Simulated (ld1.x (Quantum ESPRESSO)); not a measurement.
# A PAW potential for Tb, from input to tests

Task: generate the file, and judge it by its errors in other configurations, its logarithmic derivatives, its ghosts and its cutoff.

Program: ld1.x (Quantum ESPRESSO) 7.5. Reference atom: PBE, scalar-relativistic, spherical and spin-unpolarised. All values are calculated.

## Step 1: Starting point

Typed settings, in words:

| Item | Value |
| --- | --- |
| element | terbium (Tb, Z = 65) |
| type | PAW |
| frozen core | [Kr] 4d10 |
| valence charge | 19 |
| reference configuration | 4f9 5s2 5p6 5d0 6s1.5 6p0 (charge +0.5) |
| partial waves | 5s (bound): rcut 1.95, rcutus 2.20 bohr; 6s (bound): rcut 1.95, rcutus 2.20 bohr; 5p (bound): rcut 2.25, rcutus 2.55 bohr; 6p (bound, empty): rcut 2.25, rcutus 2.55 bohr; 5d (bound, empty): rcut 2.10, rcutus 2.50 bohr; 5d channel at 3 Ry: rcut 2.10, rcutus 2.50 bohr; 4f (bound): rcut 0.80, rcutus 0.85 bohr; 4f channel at 0.35 Ry: rcut 0.80, rcutus 0.85 bohr |
| local potential | all-electron potential smoothed inside 1.10 bohr (lloc = -1) |
| core correction | a·sin(br)/r model core inside 0.60 bohr |
| augmentation charge | PSQ, inside the norm-conserving radii |

## Step 2: Generating the potential

Tb.in

```
 &input
   title='Tb', zed=65., rel=1, dft='PBE', iswitch=3,
   config='[Xe] 4f9 5d0 6s1.5 6p0',
   nld=4, rlderiv=2.75, eminld=-6.0, emaxld=5.0, deld=0.02
 /
 &inputp
   pseudotype=3, lpaw=.true., tm=.true., lloc=-1, rcloc=1.10,
   nlcc=.true., rcore=0.60,
   which_augfun='PSQ', rmatch_augfun_nc=.true.,
   file_pseudopw='Tb.UPF', file_wfcaegen='ae.wfc', file_wfcncgen='nc.wfc', file_beta='beta', file_chi='chi', file_wfcusgen='us.wfc'
 /
8
5S  1  0   2.00   0.00  1.95  2.20  0.0
6S  2  0   1.50   0.00  1.95  2.20  0.0
5P  2  1   6.00   0.00  2.25  2.55  0.0
6P  3  1   0.00   0.00  2.25  2.55  0.0
5D  3  2   0.00   0.00  2.10  2.50  0.0
5D  3  2   0.00   3.00  2.10  2.50  0.0
4F  4  3   9.00   0.00  0.80  0.85  0.0
4F  4  3   0.00   0.35  0.80  0.85  0.0
 &test
   configts(1)='4f9 5s2 5p6 5d0 6s1.5 6p0'
 /
```

The run is started by

```sh
ld1.x < Tb.in > Tb.out
```

The output, Tb.out (without the banner and most projector matrices):

```text
     Program LD1 v.7.5
     --------------------------- All-electron run ----------------------------

     Tb
     scalar relativistic calculation

     atomic number is 65.00
     dft =PBE   lsd =0 sic =0 latt =0  beta=0.20 tr2=1.0E-14
     Exchange-correlation= PBE
                           (   1   4   3   4   0   0   0)
     mesh =1263 r(mesh) =  99.54529 a.u. xmin = -7.00 dx = 0.01250
     1 Ry =  13.60569312 eV, c = 137.03599908

     n l     nl                  e(Ry)          e(Ha)          e(eV)
     1 0     1S 1( 2.00)     -3812.0288     -1906.0144    -51865.2939
     2 0     2S 1( 2.00)      -632.0929      -316.0465     -8600.0625
     2 1     2P 1( 6.00)      -561.6507      -280.8253     -7641.6466
     3 0     3S 1( 2.00)      -140.3661       -70.1831     -1909.7781
     3 1     3P 1( 6.00)      -118.6462       -59.3231     -1614.2640
     4 0     4S 1( 2.00)       -27.9770       -13.9885      -380.6464
     4 1     4P 1( 6.00)       -20.8280       -10.4140      -283.3797
     3 2     3D 1(10.00)       -90.3654       -45.1827     -1229.4836
     5 0     5S 1( 2.00)        -3.7144        -1.8572       -50.5372
     5 1     5P 1( 6.00)        -2.0491        -1.0245       -27.8789
     4 2     4D 1(10.00)       -11.0201        -5.5101      -149.9361
     4 3     4F 1( 9.00)        -0.4449        -0.2224        -6.0530
     5 2     5D 1( 0.00)        -0.2931        -0.1465        -3.9874
     6 0     6S 1( 1.50)        -0.4511        -0.2256        -6.1381
     6 1     6P 1( 0.00)        -0.2347        -0.1174        -3.1939

     final scf error:  9.4E-15 reached in  34 iterations

     Etot =  -23417.709843 Ry,  -11708.854922 Ha, -318614.173770 eV

     Ekin =   25206.805689 Ry,   12603.402844 Ha,  342956.062813 eV
     Encl =  -57217.857676 Ry,  -28608.928838 Ha, -778488.612689 eV
     Eh   =    9104.950731 Ry,    4552.475365 Ha,  123879.165542 eV
     Exc  =    -511.608587 Ry,    -255.804294 Ha,   -6960.789436 eV

     normalization and overlap integrals

     s(1S/1S) =  1.000000  <r> =   0.0215  <r2> =    0.0006  r(max) =   0.0136
     s(2S/2S) =  1.000000  <r> =   0.0915  <r2> =    0.0099  r(max) =   0.0772
     s(2P/2P) =  1.000000  <r> =   0.0809  <r2> =    0.0080  r(max) =   0.0632
     s(3S/3S) =  1.000000  <r> =   0.2393  <r2> =    0.0655  r(max) =   0.2205
     s(3P/3P) =  1.000000  <r> =   0.2381  <r2> =    0.0657  r(max) =   0.2150
     s(4S/4S) =  1.000000  <r> =   0.5414  <r2> =    0.3309  r(max) =   0.5031
     s(4P/4P) =  1.000000  <r> =   0.5736  <r2> =    0.3743  r(max) =   0.5289
     s(3D/3D) =  1.000000  <r> =   0.2165  <r2> =    0.0551  r(max) =   0.1761
     s(5S/5S) =  1.000000  <r> =   1.3267  <r2> =    1.9826  r(max) =   1.1772
     s(5P/5P) =  1.000000  <r> =   1.5718  <r2> =    2.8157  r(max) =   1.3507
     s(4D/4D) =  1.000000  <r> =   0.6238  <r2> =    0.4518  r(max) =   0.5491
     s(4F/4F) =  1.000000  <r> =   0.9064  <r2> =    1.1447  r(max) =   0.5561
     s(5D/5D) =  1.000000  <r> =   3.0447  <r2> =   11.4657  r(max) =   2.0660
     s(6S/6S) =  1.000000  <r> =   3.9450  <r2> =   17.6042  r(max) =   3.4063
     s(6P/6P) =  1.000000  <r> =   5.2872  <r2> =   31.7224  r(max) =   4.4844

     ------------------------ End of All-electron run ------------------------

     --------------------- Generating PAW atomic setup --------------------

      Generating local potential from pseudized AE potential:
      Matching radius rcloc =   1.1000

      Local pseudo, rcloc= 1.106 Estimated cut-off energy=    20.19 Ry

      Computing core charge for nlcc:

       r > 0.61 : true rho core
       r < 0.61 : rho core = a sin(br)/r    a=  85.67  b=   3.92

      Integrated core pseudo-charge :  21.52
      Wfc-us  5S rcutus= 2.227  Estimated cut-off energy=    11.23 Ry
      Wfc-us  6S rcutus= 2.227  Estimated cut-off energy=    22.77 Ry
      Wfc-us  5P rcutus= 2.523  Estimated cut-off energy=    13.41 Ry
      Wfc-us  6P rcutus= 2.523  Estimated cut-off energy=    24.90 Ry
      Wfc-us  5D rcutus= 2.523  Estimated cut-off energy=    17.67 Ry
      Wfc-us  5D rcutus= 2.523  Estimated cut-off energy=    33.86 Ry
      Wfc-us  4F rcutus= 0.840  Estimated cut-off energy=   220.45 Ry
      Wfc-us  4F rcutus= 0.840  Estimated cut-off energy=   223.71 Ry

     Required augmentation: PSQ   radius:    2.550000

     Q pseudized with Bessel functions
     Expected ecutrho=     925.7607 due to l1=  3   l2=  3

     Estimated PAW energy = -728.290064 Ryd

     The PAW screened D coefficients
    14.51105     8.84632     0.00000     0.00000     0.00000     0.00000
     0.00000     0.00000
     8.84632     5.09339     0.00000     0.00000     0.00000     0.00000
     0.00000     0.00000
     0.00000     0.00000     1.44938     1.72778     0.00000     0.00000
     0.00000     0.00000
     0.00000     0.00000     1.72778     1.15554     0.00000     0.00000
     0.00000     0.00000
     0.00000     0.00000     0.00000     0.00000     0.21910     0.74928
     0.00000     0.00000
     0.00000     0.00000     0.00000     0.00000     0.74928     1.04046
     0.00000     0.00000
     0.00000     0.00000     0.00000     0.00000     0.00000     0.00000
    -6.65201    -4.39026
     0.00000     0.00000     0.00000     0.00000     0.00000     0.00000
    -4.39026    -2.89537

     The PAW descreened D coefficients (US)
     5.33559     1.46878     0.00000     0.00000     0.00000     0.00000
     0.00000     0.00000
     1.46878     0.80084     0.00000     0.00000     0.00000     0.00000
     0.00000     0.00000
     0.00000     0.00000     5.85350     0.09837     0.00000     0.00000
     0.00000     0.00000
     0.00000     0.00000     0.09837    -1.54339     0.00000     0.00000
     0.00000     0.00000
     0.00000     0.00000     0.00000     0.00000     0.57552     1.35996
     0.00000     0.00000
     0.00000     0.00000     0.00000     0.00000     1.35996   338.30709
     0.00000     0.00000
     0.00000     0.00000     0.00000     0.00000     0.00000     0.00000
     2.99867     2.15163
     0.00000     0.00000     0.00000     0.00000     0.00000     0.00000
     2.15163     1.54892

     ------------------- End of pseudopotential generation -------------------

     [... the all-electron block is printed once more ...]


     Computing logarithmic derivative in   2.73705
     Computing logarithmic derivative in   2.73705
     Computing the partial wave expansion
     R is outside the sphere for l=    0 j= 0.00
     R is outside the sphere for l=    0 j= 0.00
     R is outside the sphere for l=    1 j= 0.00
     R is outside the sphere for l=    1 j= 0.00
     R is outside the sphere for l=    2 j= 0.00
     R is outside the sphere for l=    2 j= 0.00
     R is outside the sphere for l=    3 j= 0.00
     R is outside the sphere for l=    3 j= 0.00

     ---------------------- Testing the pseudopotential ----------------------

     Tb
     scalar relativistic calculation

     atomic number is 65.00   valence charge is 19.00
     dft = SLA  PW   PBX  PBC   lsd =0 sic =0 latt =0  beta=0.20 tr2=1.0E-14
     mesh =1263 r(mesh) =  99.54529 xmin = -7.00 dx = 0.01250

     n l     nl             e AE (Ry)        e PS (Ry)    De AE-PS (Ry)
     4 3     4F   1( 9.00)       -0.44488       -0.44490        0.00002
     1 0     5S   1( 2.00)       -3.71441       -3.71446        0.00005
     2 1     5P   1( 6.00)       -2.04906       -2.04911        0.00005
     3 2     5D   1( 0.00)       -0.29307       -0.29310        0.00003
     2 0     6S   1( 1.50)       -0.45114       -0.45116        0.00002
     3 1     6P   1( 0.00)       -0.23475       -0.23476        0.00001

     eps = 3.5E-15  iter = 10

     Etot =  -23417.709843 Ry,  -11708.854922 Ha, -318614.173770 eV
     Etotps =  -728.289867 Ry,    -364.144934 Ha,   -9908.888439 eV

     Ekin =     492.667462 Ry,     246.333731 Ha,    6703.082301 eV
     Encl =    -949.637535 Ry,    -474.818768 Ha,  -12920.476882 eV
     Ehrt =     240.288788 Ry,     120.144394 Ha,    3269.295511 eV
     Ecxc =    -511.608582 Ry,    -255.804291 Ha,   -6960.789368 eV
     (Ecc =     -71.136578 Ry,     -35.568289 Ha,    -967.862456 eV)

     ---------------------- End of pseudopotential test ----------------------
```

Run time: 3.1 s. Hardware: 1 thread of Neoverse-V1, shared host. (Generation and the later configuration tests together.)

All-electron and pseudo partial waves u(r) = r·R(r), from the program's wave files:

```csv
r (bohr),6p AE,6p PS
0.128,0.0532,0.0163
0.255,0.0193,0.0621
0.382,-0.1012,0.1306
0.510,-0.1049,0.2120
0.638,-0.0281,0.2938
0.765,0.0640,0.3636
0.893,0.1394,0.4128
1.020,0.1862,0.4343
1.148,0.2057,0.4266
1.275,0.2021,0.3917
1.402,0.1811,0.3352
1.530,0.1475,0.2636
1.658,0.1057,0.1854
1.785,0.0595,0.1083
1.912,0.0110,0.0367
2.040,-0.0381,-0.0275
2.168,-0.0864,-0.0833
2.295,-0.1324,-0.1320
2.422,-0.1760,-0.1760
2.550,-0.2172,-0.2172
2.678,-0.2554,-0.2554
2.805,-0.2901,-0.2901
2.932,-0.3218,-0.3218
3.060,-0.3507,-0.3507
3.188,-0.3765,-0.3765
3.315,-0.3992,-0.3992
```

(Part 1 of 2 ends here.)
